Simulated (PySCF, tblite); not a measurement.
# CH₁₀P₂SSi₂: geometry, infrared bands and NMR shifts

What infrared bands and NMR shifts should CH₁₀P₂SSi₂ (`CS[SiH2]P[SiH2]P`) show?

Programs: tblite 0.8.0 and PySCF 2.14.0, with density-fitted response routines of our own. Each step states its level of theory. These are calculated values for one molecule in the gas phase, unless marked as measured. Atoms are numbered from 0 throughout.

**1. Starting geometry**

16 atoms, charge 0, multiplicity 1; geometry from: force field or distance geometry start.

Bonds of the start (Å): C0–S1 1.83, S1–Si2 2.14, Si2–P3 2.18, P3–Si4 2.18, Si4–P5 2.21, C0–H6 1.12, C0–H7 1.12, C0–H8 1.11, Si2–H9 1.49, Si2–H10 1.46, P3–H11 1.45, Si4–H12 1.45, Si4–H13 1.45, P5–H14 1.45, P5–H15 1.44.

**2. Relaxing the molecule with GFN2-xTB**

What the job is given:

```
{"job": {"kind": "relax", "xc": "GFN2-xTB", "basis": "xTB"}, "charge": 0, "multiplicity": 1}
C      3.820100     0.029500     0.426700
S      2.332000     0.976700     0.923800
Si     0.624000     0.392400    -0.220500
P     -0.624600    -0.850000     1.066300
Si    -2.718200    -0.871400     0.452200
P     -3.160000     1.089000    -0.478300
H      4.233900     0.590300    -0.449900
H      4.534500    -0.000200     1.286400
H      3.577300    -1.019000     0.171400
H     -0.130400     1.640900    -0.521800
H      0.990500    -0.309600    -1.449600
H     -0.071300    -2.159100     1.353600
H     -2.896000    -1.878500    -0.580900
H     -3.525900    -1.116100     1.635700
H     -2.407500     2.174300     0.123300
H     -4.586100     1.319900    -0.482400
```

Run with:

```console
$ OMP_NUM_THREADS=1 python probes_run.py task.json out
```

One launch serves the whole session: the jobs run in the order shown.

What it wrote:

```text
step      E/eV     max force
  0    -515.64732    1.928
  1    -515.87121    1.421
  2    -516.24290    2.048
  3    -516.42016    1.749
  4    -516.64443    0.786
  5    -516.68105    0.527
  6    -516.70987    0.497
  7    -516.74270    0.375
  8    -516.76446    0.347
  9    -516.78253    0.291
 10    -516.79460    0.254
 11    -516.80894    0.306
 12    -516.82441    0.372
 13    -516.83701    0.310
 14    -516.84467    0.214
 15    -516.85076    0.203
 16    -516.85778    0.251
 17    -516.86567    0.322
 18    -516.87314    0.276
 19    -516.87832    0.142
 20    -516.88092    0.109
 21    -516.88279    0.129
 22    -516.88526    0.175
 23    -516.88820    0.198
 24    -516.89124    0.186
 25    -516.89362    0.136
 26    -516.89522    0.087
 27    -516.89646    0.089
 28    -516.89763    0.097
 29    -516.89875    0.092
 30    -516.89979    0.086
 31    -516.90074    0.067
 32    -516.90161    0.090
 33    -516.90240    0.079
 34    -516.90312    0.064
 35    -516.90389    0.083
 36    -516.90492    0.084
 37    -516.90619    0.081
 38    -516.90744    0.097
 39    -516.90839    0.073
 40    -516.90910    0.067
 41    -516.90974    0.060
 42    -516.91037    0.060
 43    -516.91088    0.062
 44    -516.91131    0.053
 45    -516.91185    0.058
 46    -516.91269    0.078
 47    -516.91390    0.095
 48    -516.91518    0.100
 49    -516.91614    0.075
 50    -516.91689    0.079
 51    -516.91774    0.087
 52    -516.91890    0.106
 53    -516.92045    0.123
 54    -516.92217    0.118
 55    -516.92388    0.122
 56    -516.92528    0.167
 57    -516.92706    0.090
 58    -516.92853    0.078
 59    -516.92948    0.093
 60    -516.93054    0.101
 61    -516.93165    0.085
 62    -516.93260    0.104
 63    -516.93381    0.113
 64    -516.93474    0.072
 65    -516.93592    0.071
 66    -516.93662    0.106
 67    -516.93878    0.167
 68    -516.94106    0.159
 69    -516.94316    0.101
 70    -516.94405    0.057
 71    -516.94411    0.129
 72    -516.94495    0.056
 73    -516.94535    0.044
 74    -516.94709    0.069
 75    -516.94806    0.086
 76    -516.94907    0.091
 77    -516.95024    0.092
 78    -516.95131    0.106
 79    -516.95255    0.096
 80    -516.95378    0.128
 81    -516.95504    0.132
 82    -516.95611    0.108
 83    -516.95715    0.077
 84    -516.95810    0.067
 85    -516.95887    0.062
 86    -516.95966    0.062
 87    -516.96039    0.063
 88    -516.96126    0.085
 89    -516.96210    0.074
 90    -516.96355    0.091
 91    -516.96493    0.107
 92    -516.96694    0.141
 93    -516.96892    0.110
 94    -516.96970    0.124
 95    -516.97071    0.039
 96    -516.97098    0.028
 97    -516.97131    0.033
 98    -516.97147    0.033
 99    -516.97173    0.037
100    -516.97210    0.058
101    -516.97280    0.076
102    -516.97373    0.068
103    -516.97458    0.065
104    -516.97479    0.182
105    -516.97599    0.061
106    -516.97683    0.056
107    -516.97891    0.094
108    -516.98110    0.140
109    -516.98408    0.121
110    -516.98662    0.099
111    -516.98863    0.089
112    -516.99036    0.143
113    -516.98942    0.323
114    -516.99419    0.104
115    -516.99634    0.100
116    -517.00184    0.261
117    -517.00573    0.138
118    -517.00889    0.100
119    -517.00721    0.349
120    -517.01316    0.072
121    -517.01410    0.063
122    -517.01504    0.077
123    -517.01566    0.063
124    -517.01764    0.058
125    -517.01887    0.071
126    -517.02066    0.093
127    -517.02207    0.097
128    -517.02351    0.093
129    -517.02467    0.065
130    -517.02530    0.053
131    -517.02580    0.052
132    -517.02668    0.074
133    -517.02772    0.096
134    -517.02894    0.080
135    -517.03018    0.105
136    -517.03145    0.091
137    -517.03261    0.073
138    -517.03391    0.062
139    -517.03482    0.054
140    -517.03568    0.054
141    -517.03641    0.066
142    -517.03712    0.062
143    -517.03774    0.051
144    -517.03826    0.063
145    -517.03867    0.075
146    -517.03912    0.048
147    -517.03946    0.036
148    -517.03974    0.038
149    -517.03996    0.040
150    -517.04025    0.047
151    -517.04052    0.055
152    -517.04083    0.059
153    -517.04119    0.060
154    -517.04157    0.051
155    -517.04187    0.034
156    -517.04206    0.030
157    -517.04220    0.028
158    -517.04233    0.034
159    -517.04250    0.037
160    -517.04267    0.030
161    -517.04284    0.027
162    -517.04301    0.029
163    -517.04317    0.030
164    -517.04333    0.033
165    -517.04353    0.032
166    -517.04373    0.026
167    -517.04391    0.035
168    -517.04407    0.040
169    -517.04427    0.037
170    -517.04454    0.029
171    -517.04480    0.027
172    -517.04501    0.033
173    -517.04516    0.031
174    -517.04534    0.037
175    -517.04559    0.034
176    -517.04595    0.049
177    -517.04631    0.048
178    -517.04660    0.032
179    -517.04677    0.031
180    -517.04686    0.029
181    -517.04693    0.029
182    -517.04701    0.032
183    -517.04713    0.033
184    -517.04729    0.038
185    -517.04749    0.041
186    -517.04770    0.044
187    -517.04795    0.040
188    -517.04819    0.022
189    -517.04837    0.018
190    -517.04846    0.019
191    -517.04853    0.017
192    -517.04859    0.014
193    -517.04864    0.014
194    -517.04868    0.014
195    -517.04872    0.017
196    -517.04880    0.029
197    -517.04897    0.045
198    -517.04926    0.054
199    -517.04969    0.054
200    -517.05026    0.059
201    -517.05079    0.056
202    -517.05105    0.068
203    -517.05158    0.037
204    -517.05176    0.025
205    -517.05186    0.025
206    -517.05193    0.021
207    -517.05203    0.019
208    -517.05217    0.023
209    -517.05229    0.028
210    -517.05239    0.026
211    -517.05253    0.024
212    -517.05265    0.030
213    -517.05276    0.024
214    -517.05283    0.024
215    -517.05289    0.017
216    -517.05292    0.009
```

Along the way: (not every step is listed)

| step | energy from step 0 (eV) | largest force (eV/Å) |
| --- | --- | --- |
| 0 | 0.0000 | 1.9284 |
| 1 | -0.2239 | 1.4210 |
| 2 | -0.5956 | 2.0475 |
| 3 | -0.7728 | 1.7488 |
| 4 | -0.9971 | 0.7859 |
| 5 | -1.0337 | 0.5267 |
| 6 | -1.0625 | 0.4966 |
| 7 | -1.0954 | 0.3751 |
| 8 | -1.1171 | 0.3471 |
| 28 | -1.2503 | 0.0975 |
| 48 | -1.2679 | 0.0997 |
| 68 | -1.2937 | 0.1587 |
| 88 | -1.3139 | 0.0850 |
| 108 | -1.3338 | 0.1396 |
| 128 | -1.3762 | 0.0930 |
| 148 | -1.3924 | 0.0377 |
| 168 | -1.3967 | 0.0402 |
| 188 | -1.4009 | 0.0218 |
| 208 | -1.4049 | 0.0225 |
| 211 | -1.4052 | 0.0239 |
| 212 | -1.4053 | 0.0297 |
| 213 | -1.4054 | 0.0237 |
| 214 | -1.4055 | 0.0237 |
| 215 | -1.4056 | 0.0169 |
| 216 | -1.4056 | 0.0091 |

Close pairs (by a distance rule), those that changed most:

| bond | before (Å) | after (Å) | change (Å) |
| --- | --- | --- | --- |
| P3–H11 | 1.450 | 1.379 | -0.071 |
| P5–H14 | 1.451 | 1.383 | -0.069 |
| P5–H15 | 1.445 | 1.380 | -0.065 |
| Si2–P3 | 2.181 | 2.239 | +0.058 |
| P3–Si4 | 2.182 | 2.238 | +0.056 |
| C0–H6 | 1.120 | 1.086 | -0.034 |
| C0–H7 | 1.118 | 1.085 | -0.034 |
| Si2–H9 | 1.490 | 1.457 | -0.032 |

The end geometry stands in the next job.

**3. Vibrational analysis with GFN2-xTB**

What the job is given:

```
{"job": {"kind": "ir", "xc": "GFN2-xTB", "basis": "xTB"}, "charge": 0, "multiplicity": 1}
C      3.265790    -0.327241     0.774563
S      2.824680     1.100858    -0.267576
Si     0.713804     0.850844    -0.554385
P     -0.123040    -0.464534     1.052690
Si    -2.173927    -0.774852     0.212375
P     -3.091587     1.217447    -0.238050
H      3.219102    -1.238256     0.185729
H      4.280141    -0.159125     1.119723
H      2.585194    -0.381015     1.620611
H      0.129704     2.177667    -0.407677
H      0.500297     0.314100    -1.901365
H      0.371277    -1.652874     0.558879
H     -2.167886    -1.514366    -1.056332
H     -2.886152    -1.577943     1.213969
H     -3.064149     1.671114     1.067793
H     -4.390847     0.767119    -0.124875
```

What it wrote:

```text
mode    cm-1     km/mol
  1      14.2      5.09
  2      22.3      0.69
  3      40.7      3.14
  4      75.6      2.08
  5      95.0      2.06
  6     107.9      8.34
  7     127.0      1.99
  8     147.0      1.95
  9     220.9      0.75
 10     388.2     59.30
 11     401.7     22.31
 12     436.0     24.47
 13     458.0     29.12
 14     514.4      5.48
 15     527.7     76.20
 16     542.9     66.25
 17     561.2     27.67
 18     614.7    267.23
 19     651.7    341.06
 20     671.7    250.14
 21     687.4      8.68
 22     706.9     77.79
 23     721.8     16.08
 24     744.3     18.14
 25     757.9    270.74
 26     780.9    249.01
 27     945.7      0.20
 28     954.3      0.84
 29    1136.3     14.05
 30    1314.6      1.38
 31    1439.5     12.51
 32    1452.6      8.43
 33    2196.4     86.54
 34    2201.6    145.77
 35    2220.0    251.23
 36    2300.8     96.97
 37    2321.6     85.15
 38    2350.0    160.01
 39    2407.3    122.07
 40    3006.8      7.64
 41    3030.4      6.54
 42    3061.6      2.08
```

The strongest bands and the atoms that carry them (share of the mass-weighted mode):

| cm⁻¹ | km/mol | atoms |
| --- | --- | --- |
| 615 | 267.2 | H13 52 %, H12 10 % |
| 652 | 341.1 | H10 51 %, H9 18 %, H11 14 % |
| 672 | 250.1 | H11 55 %, H9 22 % |
| 758 | 270.7 | H9 42 %, H10 37 % |
| 781 | 249.0 | H12 42 %, H13 41 % |
| 2202 | 145.8 | H13 93 % |
| 2220 | 251.2 | H10 88 % |
| 2350 | 160.0 | H11 93 % |

**4. Shielding tensors: PBE0/pcSseg-1**

Same as in step 3 but for these lines:

```diff
@@ -1,2 +1,2 @@
-{"job": {"kind": "ir", "xc": "GFN2-xTB", "basis": "xTB"}, "charge": 0, "multiplicity": 1}
+{"job": {"kind": "nmr", "xc": "PBE0", "basis": "pcSseg-1"}, "charge": 0, "multiplicity": 1}
 C      3.265790    -0.327241     0.774563
```

Level: GIAO PBE0/pcSseg-1 NMR shielding, non-relativistic, gas phase.

What it wrote:

```text
coarse grid: 15408 points
cycle   1  E = -1703.2064015180  dE =  2.293e-01  |g| = 2.738e-01  |ddm| = 3.623e+00
cycle   2  E = -1703.2083839865  dE = -1.982e-03  |g| = 2.667e-01  |ddm| = 7.786e-01
cycle   3  E = -1703.2287500842  dE = -2.037e-02  |g| = 4.098e-02  |ddm| = 4.351e-01
cycle   4  E = -1703.2291884506  dE = -4.384e-04  |g| = 1.274e-02  |ddm| = 7.075e-02
cycle   5  E = -1703.2292384854  dE = -5.003e-05  |g| = 3.992e-03  |ddm| = 2.306e-02
cycle   6  E = -1703.2292424727  dE = -3.987e-06  |g| = 1.210e-03  |ddm| = 5.937e-03
final grid: 124384 points
cycle   7  E = -1703.2655715123  dE = -2.367e-05  |g| = 5.270e-03  |ddm| = 2.675e-02
cycle   8  E = -1703.2655689334  dE =  2.579e-06  |g| = 6.060e-03  |ddm| = 1.066e-02
cycle   9  E = -1703.2655778930  dE = -8.960e-06  |g| = 4.951e-04  |ddm| = 5.945e-03
cycle  10  E = -1703.2655779597  dE = -6.671e-08  |g| = 1.131e-04  |ddm| = 7.391e-04
cycle  11  E = -1703.2655779631  dE = -3.406e-09  |g| = 3.530e-05  |ddm| = 2.080e-04
cycle  12  E = -1703.2655779635  dE = -4.093e-10  |g| = 8.918e-06  |ddm| = 7.078e-05
converged SCF energy = -1703.2655779635

GIAO shielding tensors (ppm)
atom      isotropic    diamagn.    paramagn.     s11        s22        s33       span
  0 C      172.013     252.117     -80.104    159.048    169.938    187.053     28.005
  1 S      727.107    1057.814    -330.706    627.552    703.382    850.388    222.836
  2 Si     374.641     879.902    -505.261    316.512    378.545    428.868    112.356
  3 P      642.255     970.774    -328.519    578.210    622.894    725.661    147.452
  4 Si     408.205     880.658    -472.453    389.819    392.189    442.608     52.789
  5 P      627.656     967.127    -339.472    557.787    615.153    710.028    152.241
  6 H       29.771      30.915      -1.143     25.118     27.014     37.182     12.065
  7 H       29.659      28.085       1.574     23.684     26.714     38.577     14.893
  8 H       29.448      31.398      -1.950     22.811     30.592     34.942     12.131
  9 H       26.614      29.802      -3.188     20.996     27.118     31.727     10.731
 10 H       26.221      29.625      -3.404     20.786     26.428     31.450     10.664
 11 H       30.929      33.127      -2.198     23.788     29.256     39.742     15.954
 12 H       27.105      29.554      -2.449     23.096     25.485     32.734      9.639
 13 H       26.787      29.519      -2.732     22.164     24.919     33.277     11.113
 14 H       30.730      29.998       0.732     24.904     28.749     38.538     13.635
 15 H       30.408      28.408       2.000     24.674     26.481     40.069     15.396
```

Run time: 51 s. Hardware: 1 thread of Arm Neoverse N1, shared host; peak memory 0.84 GiB.

Shifts follow as δ = σ(reference) − σ, with reference shieldings (ppm) from runs at the same level and on the same kind of geometry: 1H TMS 31.72, 13C TMS 186.9, 29Si TMS 349.2, 31P H3PO4 318.4, 33S CS2 504. The references are single molecules in the gas phase, so shifts against H2O, NH3, PH3, H3PO4 or CFCl3 are not on the usual liquid scales and can be off by tens of ppm. Atoms listed in one row are averaged.

| atoms | environment | σ (ppm) | δ (ppm) | δ scaled to CDCl3 |
| --- | --- | --- | --- | --- |
| C0 | methyl carbon bonded to S | 172.0 | 14.9 | 8.2 |
| H9, H10 | hydrogen on a silicon bonded to P, S | 26.42 | 5.30 | – |
| H12, H13 | hydrogen on a silicon bonded to 2 P | 26.95 | 4.77 | – |
| H6, H7, H8 | hydrogen on a methyl carbon bonded to S | 29.63 | 2.09 | 2.08 |
| H14, H15 | hydrogen on a phosphorus bonded to Si | 30.57 | 1.15 | – |
| H11 | hydrogen on a phosphorus bonded to 2 Si | 30.93 | 0.79 | – |
| S1 | sulfur bonded to C, Si | 727 | -223 | – |
| Si2 | silicon bonded to P, S, 2 H | 374.6 | -25.5 | – |
| Si4 | silicon bonded to 2 P, 2 H | 408.2 | -59.0 | – |
| P5 | phosphorus bonded to Si, 2 H | 627.7 | -309.3 | – |
| P3 | phosphorus bonded to 2 Si, H | 642.3 | -323.9 | – |

The scaled column applies a straight-line fit of computed shieldings to shifts measured in CDCl3, with any fitted terms for Cl, Br or S neighbours (root-mean-square error 0.16 ppm for H, 1.9 ppm for C).

The run also stored atomic charges by several schemes (e):

| atoms | Mulliken | IAO | Hirshfeld | ESP fit |
| --- | --- | --- | --- | --- |
| C0 | -0.41 | -0.49 | -0.12 | -0.30 |
| S1 | -0.30 | -0.17 | -0.10 | -0.29 |
| Si2 | 0.44 | 0.50 | 0.24 | 0.46 |
| P3 | -0.40 | -0.22 | -0.06 | -0.39 |
| Si4 | 0.25 | 0.40 | 0.23 | 0.39 |
| P5 | -0.22 | -0.09 | 0.00 | -0.36 |

Mayer bond orders: C0–S1 1.00, S1–Si2 0.97, Si2–P3 0.93, P3–Si4 0.94, Si4–P5 1.00.

**5. Outcome**

| quantity | value |
| --- | --- |
| strongest single infrared mode (GFN2-xTB) | 652 cm⁻¹, 341 km/mol |
| zero-point energy (GFN2-xTB) | 62.0 kcal/mol |
| 13C shifts against TMS (PBE0/pcSseg-1) | 14.9 ppm |
| 1H shifts against TMS (PBE0/pcSseg-1, means over atoms taken as alike) | 5.30, 4.77, 2.09, 1.15, 0.79 ppm |
| 33S shifts against CS2 (PBE0/pcSseg-1) | -223 ppm |
| 29Si shifts against TMS (PBE0/pcSseg-1) | -25.5, -59.0 ppm |
| 31P shifts against H3PO4 (PBE0/pcSseg-1) | -309.3, -323.9 ppm |

In words: Relaxing lowered the energy by 1.406 eV in 216 steps; the close pair that moved most is P3–H11, from 1.450 to 1.379 Å. No mode is imaginary among the 42: a minimum at this level. The strongest single mode, at 652 cm⁻¹, moves mainly H10. GFN2-xTB is a fitted tight-binding method: band positions and strengths are rough. Its intensities can rank the bands wrongly. At PBE0/pcSseg-1: Shielding is most anisotropic at S1 (span 223 ppm, paramagnetic term -331 ppm).
